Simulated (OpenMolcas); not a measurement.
# InNH3 (SMILES [NH2][InH]): a chain of runs

Aim: the energy (ROHF/ANO-RCC-VTZP), then the excited states (CASSCF(5,5)/ANO-RCC-VTZP), then the excited states, then the vertical excitations (MC-PDFT[ftrevPBE](5,5)/ANO-RCC-VTZP) of InNH3. 

The results are computed with OpenMolcas 26.06.

2 further runs of the same task are left out: 2 set aside as unsound or not needed.

### 1 Starting point

InNH3: 5 atoms, total charge 0, spin state doublet. As SMILES, `[NH2][InH]`. The coordinates come from a PBE0-D4/def2-TZVP relaxation. This is one conformer, not always the lowest.

Bond lengths: N1–In2 2.036 Å, N1–H3 1.011 Å, N1–H4 1.009 Å, In2–H5 1.761 Å. Angles: N1–In2–H5 116.4°, In2–N1–H3 120.0°, In2–N1–H4 120.8°, H3–N1–H4 109.8°.

### 2 A single-point energy at ROHF/ANO-RCC-VTZP (DKH2, RICD fitting, scramble 0.25) (run 1)

step1.input

```
* H3InN Hartree-Fock
>>> EXPORT MOLCAS_PRINT=2
&GATEWAY
Coord
5
angstrom
N       -0.299400      -0.736500       0.264700
In       0.846600       0.946400       0.296000
H       -0.846800      -0.960800      -0.554700
H        0.017600      -1.585600       0.707600
H        0.331900       2.262600      -0.755100
Basis = ANO-RCC-VTZP
Group = NoSym
RICD
&SEWARD
&SCF
UHF
Spin = 2
Scramble = 0.25
PrOrbitals = 1 1
&RASSCF
FileOrb = $Project.UnaOrb
Spin = 2
Nactel = 1 0 0
Inactive = 29
Ras2 = 1
OutOrbitals = Canonical
OrbListing = Nothing
```

Launch:

```bash
export MOLCAS_MEM=1860
pymolcas step1.input > step1.log
```

The log of the run, cut to the lines that bear on the results:

```text
--- Start Module: gateway ---
[...]
--- Stop Module: gateway /rc=_RC_ALL_IS_WELL_ ---
[...]
      Basis functions          140
[...]
--- Start Module: scf ---
[...]
       Convergence after  17 Iterations
[...]
::    Total SCF energy                              -5933.3042378714
[...]
      Total spin, S                                     0.5052549861
[...]
--- Stop Module: scf /rc=_RC_ALL_IS_WELL_ ---
[...]
--- Start Module: rasscf ---
[...]
      Number of active orbitals                  1
[...]
      Spin quantum number                      0.5
[...]
      Active orbitals                            1
[...]
      Number of CSFs                             1
[...]
      Number of root(s) required                 1
[...]
      Convergence after  9 iterations
[...]
      printout of CI-coefficients larger than  0.05 for root  1
      energy=   -5933.302090
      conf/sym  1     Coeff  Weight
             1  u   1.00000 1.00000
      Natural orbitals and occupation numbers for root  1
      sym 1:   1.000000
      ************************************************************************************************************************
      *                                                    Final results                                                     *
[...]
::    RASSCF root number  1 Total energy:  -5933.30208997
[...]
      Total electronic charge=   59.000000
      Total            charge=   -0.000000
[...]
      Dipole Moment (debye):
      Origin of the operator (angstrom)=    0.7018    0.7439    0.2813
                   X=  9.0132E-01               Y= -4.2039E-01               Z= -1.2101E-01           Total=  1.0019E+00
      Quadrupole Moment (debye*angstrom):
[...]
--- Stop Module: rasscf /rc=_RC_ALL_IS_WELL_ ---
[...]
```

Wall time 79 s (1 thread of Intel Xeon Platinum 8259CL at 2.50GHz (Skylake/Cascade Lake), shared host); peak memory 0.37 GiB.

### 3 The excited states at CASSCF(5,5)/ANO-RCC-VTZP (DKH2, RICD fitting, 6 states averaged) (run 2)

step2.input

```
* H3InN CASSCF
>>> EXPORT MOLCAS_PRINT=2

&GATEWAY
  Coord
  5
  angstrom
  N       -0.299400      -0.736500       0.264700
  In       0.846600       0.946400       0.296000
  H       -0.846800      -0.960800      -0.554700
  H        0.017600      -1.585600       0.707600
  H        0.331900       2.262600      -0.755100
  Basis=ANO-RCC-VTZP
  Group=NoSym
  RICD

&SEWARD

&RASSCF
  FileOrb=$CurrDir/step1.RasOrb
  Spin=2
  Nactel=5 0 0
  Inactive=27
  Ras2=5
  CIRoot=6 6 1
  OrbListing=Nothing
  OrbAppear=Compact
```

Launch:

```bash
export MOLCAS_MEM=1860
pymolcas step2.input > step2.log
```

The log of the run:

```text
--- Start Module: gateway ---

                                              &GATEWAY

                       available to each process: 1.9 GB of memory, 1 thread

++    Symmetry information:
      ---------------------

                    Character Table for C1

                             E
                    a        1  x, y, xy, Rz, z, xz, Ry, yz, Rx, I
--

++    Basis set information:
      ----------------------

      Basis set label: N.ANO-RCC...4S3P2D1F.

      Electronic valence basis set:
      ------------------
      Associated Effective Charge   7.000000 au
      Associated Actual Charge      7.000000 au
      Nuclear Model: Point charge

      Shell  nPrim  nBasis  Cartesian Spherical Contaminant
         s      14       4        X
         p       9       3        X
         d       4       2                 X
         f       3       1                 X

      Basis set label: IN.ANO-RCC...7S6P4D2F1G.

      Electronic valence basis set:
      ------------------
      Associated Effective Charge  49.000000 au
      Associated Actual Charge     49.000000 au
      Nuclear Model: Point charge

      Shell  nPrim  nBasis  Cartesian Spherical Contaminant
         s      22       7        X
         p      19       6        X
         d      13       4                 X
         f       5       2                 X
         g       3       1                 X

      Basis set label: H.ANO-RCC...3S2P1D.

      Electronic valence basis set:
      ------------------
      Associated Effective Charge   1.000000 au
      Associated Actual Charge      1.000000 au
      Nuclear Model: Point charge

      Shell  nPrim  nBasis  Cartesian Spherical Contaminant
         s       8       3        X
         p       4       2        X
         d       3       1                 X
--

++    Molecular structure info:
      -------------------------

                    ************************************************
                    **** Cartesian Coordinates / bohr, angstrom ****
                    ************************************************

     Center  Label                x              y              z                     x              y              z
        1      N1              -0.565784      -1.391783       0.500211             -0.299400      -0.736500       0.264700
        2      IN2              1.599842       1.788437       0.559359              0.846600       0.946400       0.296000
        3      H3              -1.600220      -1.815649      -1.048231             -0.846800      -0.960800      -0.554700
        4      H4               0.033259      -2.996350       1.337170              0.017600      -1.585600       0.707600
        5      H5               0.627200       4.275694      -1.426932              0.331900       2.262600      -0.755100

                    ***************************************
                    *    InterNuclear Distances / bohr    *
                    ***************************************

               1 N1            2 IN2           3 H3            4 H4            5 H5
    1 N1       0.000000
    2 IN2      3.848017        0.000000
    3 H3       1.909814        5.080765        0.000000
    4 H4       1.906302        5.094444        3.122891        0.000000
    5 H5       6.103883        3.328338        6.496867        7.802285        0.000000

                    *******************************************
                    *    InterNuclear Distances / angstrom    *
                    *******************************************

               1 N1            2 IN2           3 H3            4 H4            5 H5
    1 N1       0.000000
    2 IN2      2.036283        0.000000
    3 H3       1.010630        2.688625        0.000000
    4 H4       1.008772        2.695863        1.652563        0.000000
    5 H5       3.230036        1.761281        3.437994        4.128791        0.000000

                    **************************************
                    *    Valence Bond Angles / degree    *
                    **************************************
                          Atom centers                 Phi
                      3 H3       1 N1       4 H4       109.84
--

            Nuclear Potential Energy            132.20784322 au

--- Stop Module: gateway /rc=_RC_ALL_IS_WELL_ ---
--- Module gateway spent 17 seconds ---

--- Start Module: seward ---

                                              &SEWARD

                       available to each process: 1.9 GB of memory, 1 thread

               SEWARD will generate:
                  Multipole Moment integrals up to order  2
                  Kinetic Energy integrals
                  Nuclear Attraction integrals (point charge)
                  One-Electron Hamiltonian integrals
                  Velocity integrals
                  Relativistic Douglas-Kroll-Hess integrals:
                    - Parametrization         : EXP
                    - DKH order of Hamiltonian: 2
                    - DKH order of Properties : 0
                         - multipole moment operators
                         - electric potential operators
                         - contact operators
                  Orbital angular momentum around (  1.3261   1.4058   0.5316 )
                  Velocity quadrupole around (  1.3261   1.4058   0.5316 )
                  Atomic mean-field integrals
                  RI decomposed two-electron repulsion integrals stored Cholesky style
                   - acCD auxiliary basis
                   - CD Threshold:   1.00E-04

[... 33 lines left out ...]
      Nuclear repulsion energy =  132.20784322
[... 39 lines left out ...]
      weights                                0.167 0.167 0.167 0.167 0.167 0.167
[... 27 lines left out ...]
                                         RASSCF iterations: Energy and convergence statistics
[... 10 lines left out ...]
      Convergence after 36 iterations
[... 7 lines left out ...]
      Note: transformation to natural orbitals
[... 2 lines left out ...]
      printout of CI-coefficients larger than  0.05 for root  1
      energy=   -5933.291706
      conf/sym  11111     Coeff  Weight
[... 6 lines left out ...]
      printout of CI-coefficients larger than  0.05 for root  2
      energy=   -5933.201015
      conf/sym  11111     Coeff  Weight
[... 6 lines left out ...]
      printout of CI-coefficients larger than  0.05 for root  3
      energy=   -5933.189121
      conf/sym  11111     Coeff  Weight
[... 6 lines left out ...]
      printout of CI-coefficients larger than  0.05 for root  4
      energy=   -5933.143799
      conf/sym  11111     Coeff  Weight
[... 6 lines left out ...]
      printout of CI-coefficients larger than  0.05 for root  5
      energy=   -5933.128349
      conf/sym  11111     Coeff  Weight
[... 6 lines left out ...]
      printout of CI-coefficients larger than  0.05 for root  6
      energy=   -5933.105484
      conf/sym  11111     Coeff  Weight
[... 6 lines left out ...]
      Natural orbitals and occupation numbers for root  1
[... 2 lines left out ...]
      Natural orbitals and occupation numbers for root  2
[... 2 lines left out ...]
      Natural orbitals and occupation numbers for root  3
[... 2 lines left out ...]
      Natural orbitals and occupation numbers for root  4
[... 2 lines left out ...]
      Natural orbitals and occupation numbers for root  5
[... 2 lines left out ...]
      Natural orbitals and occupation numbers for root  6
[... 3 lines left out ...]
      *                                                    Final results                                                     *
[... 2 lines left out ...]
++    Final optimization conditions:
[... 3 lines left out ...]
      RASSCF energy for state  6                  -5933.10548410
[... 9 lines left out ...]
      Final state energy(ies):
[... 2 lines left out ...]
::    RASSCF root number  1 Total energy:  -5933.29170550
::    RASSCF root number  2 Total energy:  -5933.20101451
::    RASSCF root number  3 Total energy:  -5933.18912131
::    RASSCF root number  4 Total energy:  -5933.14379876
::    RASSCF root number  5 Total energy:  -5933.12834913
::    RASSCF root number  6 Total energy:  -5933.10548410
      Von Neumann Entropy (Root   1) =  0.70230
[... 28 lines left out ...]
      Dipole Moment (debye):
[... 82 lines left out ...]
      Von Neumann Entropy (Root   2) =  1.10591
[... 28 lines left out ...]
      Dipole Moment (debye):
[... 81 lines left out ...]
      Von Neumann Entropy (Root   3) =  1.02027
[... 28 lines left out ...]
      Dipole Moment (debye):
[... 81 lines left out ...]
      Von Neumann Entropy (Root   4) =  1.92457
[... 28 lines left out ...]
      Dipole Moment (debye):
[... 81 lines left out ...]
      Von Neumann Entropy (Root   5) =  1.88140
[... 28 lines left out ...]
      Dipole Moment (debye):
[... 56 lines left out ...]
      NBO located      0.997 non-bonded electrons on atom IN2
      NBO located      0.998 non-bonded electrons on atom IN2
      NBO located      0.999 non-bonded electrons on atom IN2
      NBO located      0.999 non-bonded electrons on atom IN2
      NBO located      1.000 non-bonded electrons on atom IN2
      NBO located      1.000 non-bonded electrons on atom IN2
      NBO located      1.000 non-bonded electrons on atom IN2
      NBO located      1.000 non-bonded electrons on atom IN2
      NBO located      1.000 non-bonded electrons on atom IN2
      NBO located      1.000 non-bonded electrons on atom IN2
      NBO located      1.000 non-bonded electrons on atom IN2
      NBO located      1.000 non-bonded electrons on atom IN2
      NBO located      1.000 non-bonded electrons on atom IN2
      NBO located      1.000 non-bonded electrons on atom IN2
      NBO located      1.000 non-bonded electrons on atom IN2
      NBO located      1.000 non-bonded electrons on atom IN2
      NBO located      1.000 non-bonded electrons on atom IN2
      NBO located      1.000 non-bonded electrons on atom IN2
      NBO located      1.000 non-bonded electrons on atom IN2
      NBO located      1.000 non-bonded electrons on atom IN2
      The remaining    6.609 electrons are to be considered as diffuse
--

--

      Von Neumann Entropy (Root   6) =  1.66543

      Mulliken population analysis for root number:  6
      -----------------------------------------------

++    Molecular charges:
      ------------------

      Mulliken charges per centre
      ---------------------------

                N1      IN2     H3      H4      H5
      Total    7.0986 48.5938  0.9947  1.0433  1.2696

      N-E     -0.0986  0.4062  0.0053 -0.0433 -0.2696

      Total electronic charge=   59.000000

      Total            charge=   -0.000000
--

      Expectation values of various properties for root number:  6
      -----------------------------------------------------------

++    Molecular properties:
      ---------------------

      Charge (e):
                      =   -0.0000
      Dipole Moment (debye):
      Origin of the operator (angstrom)=    0.7018    0.7439    0.2813
                   X=  1.2359E+00               Y= -7.3138E-01               Z=  4.7196E-01           Total=  1.5116E+00
      Quadrupole Moment (debye*angstrom):
      Origin of the operator (angstrom)=    0.7018    0.7439    0.2813
                  XX= -3.8304E+01              XY= -1.3793E+00              XZ= -1.3627E+00              YY= -4.2404E+01
                  YZ=  6.5836E-01              ZZ= -4.0416E+01
      In traceless form (debye*angstrom)
                  XX=  3.1060E+00              XY= -2.0690E+00              XZ= -2.0441E+00              YY= -3.0441E+00
                  YZ=  9.8754E-01              ZZ= -6.1901E-02
--

      Mulliken spin population analysis for root number:  6
      ---------------------------------------------------

++    Molecular charges:
      ------------------

      Mulliken spin population per centre
      ---------------------------

                N1      IN2     H3      H4      H5
      Total   -0.0119  0.8066  0.0642  0.0712  0.0698

      Total electronic spin=    1.000000
--

      LoProp population analysis for root number:  6
      -----------------------------------------------

++    LoProp analysis:
      ----------------

++    Static properties:
      ------------------

      LoProp Charges per center

                   N1       IN2      H3       H4       H5
      Nuclear      7.0000  49.0000   1.0000   1.0000   1.0000
      Electronic  -7.3941 -48.8135  -0.8361  -0.8549  -1.1014

      Total       -0.3941   0.1865   0.1639   0.1451  -0.1014
--

      Natural Bond Order analysis for root number:  6

++    Natural Bond Order analysis
      ---------------------------
      Based on LoProp computed density
      -------------------------------------------------------------------------------------
      Atom A       Atom B       Bond Order
      -------------------------------------------------------------------------------------
      NBO located      0.996 non-bonded electrons on atom N1
      NBO located      1.006 non-bonded electrons on atom IN2
      NBO located      0.992 non-bonded electrons on atom IN2
      NBO located      0.993 non-bonded electrons on atom IN2
      NBO located      0.995 non-bonded electrons on atom IN2
      NBO located      0.998 non-bonded electrons on atom IN2
      NBO located      0.999 non-bonded electrons on atom IN2
      NBO located      0.999 non-bonded electrons on atom IN2
      NBO located      0.999 non-bonded electrons on atom IN2
      NBO located      1.000 non-bonded electrons on atom IN2
      NBO located      1.000 non-bonded electrons on atom IN2
      NBO located      1.000 non-bonded electrons on atom IN2
      NBO located      1.000 non-bonded electrons on atom IN2
      NBO located      1.000 non-bonded electrons on atom IN2
      NBO located      1.000 non-bonded electrons on atom IN2
      NBO located      1.000 non-bonded electrons on atom IN2
      NBO located      1.000 non-bonded electrons on atom IN2
      NBO located      1.000 non-bonded electrons on atom IN2
      NBO located      1.000 non-bonded electrons on atom IN2
      NBO located      1.000 non-bonded electrons on atom IN2
      NBO located      1.000 non-bonded electrons on atom IN2
      NBO located      1.000 non-bonded electrons on atom IN2
      NBO located      1.000 non-bonded electrons on atom IN2
      NBO located      1.000 non-bonded electrons on atom IN2
      The remaining    6.591 electrons are to be considered as diffuse
--

--

      Average orbitals are written to the RASORB file
      Natural orbitals for root   1 are written to the RASORB.1 file
      Natural orbitals for root   2 are written to the RASORB.2 file
      Natural orbitals for root   3 are written to the RASORB.3 file
      Natural orbitals for root   4 are written to the RASORB.4 file
      Natural orbitals for root   5 are written to the RASORB.5 file
      Natural orbitals for root   6 are written to the RASORB.6 file
      Spin density orbitals for root   1 are written to the SPDORB.1 file
      Spin density orbitals for root   2 are written to the SPDORB.2 file
      Spin density orbitals for root   3 are written to the SPDORB.3 file
      Spin density orbitals for root   4 are written to the SPDORB.4 file
      Spin density orbitals for root   5 are written to the SPDORB.5 file
      Spin density orbitals for root   6 are written to the SPDORB.6 file

--- Stop Module: rasscf /rc=_RC_ALL_IS_WELL_ ---
           step2.LoProp.molden step2.RasOrb step2.RasOrb.1 step2.RasOrb.2 step2.RasOrb.3 step2.RasOrb.4 step2.RasOrb.5 step2.RasOrb.6 step2.rasscf.h5 step2.SpdOrb.1 step2.SpdOrb.2
           step2.SpdOrb.3 step2.SpdOrb.4 step2.SpdOrb.5 step2.SpdOrb.6 xmldump
--- Module rasscf spent 1 minute 8 seconds ---

.##################.
.# Happy landing! #.
.##################.

    Timing: Wall=99.13 User=95.69 System=3.39
```

It took 100 s on 1 thread of Intel Xeon Platinum 8259CL at 2.50GHz (Skylake/Cascade Lake), shared host; peak memory 0.37 GiB.

The roots found:

```csv
excited state,energy (eV)
1,2.468
2,2.791
3,4.025
4,4.445
5,5.067
```

(Part 1 of 3 ends here.)
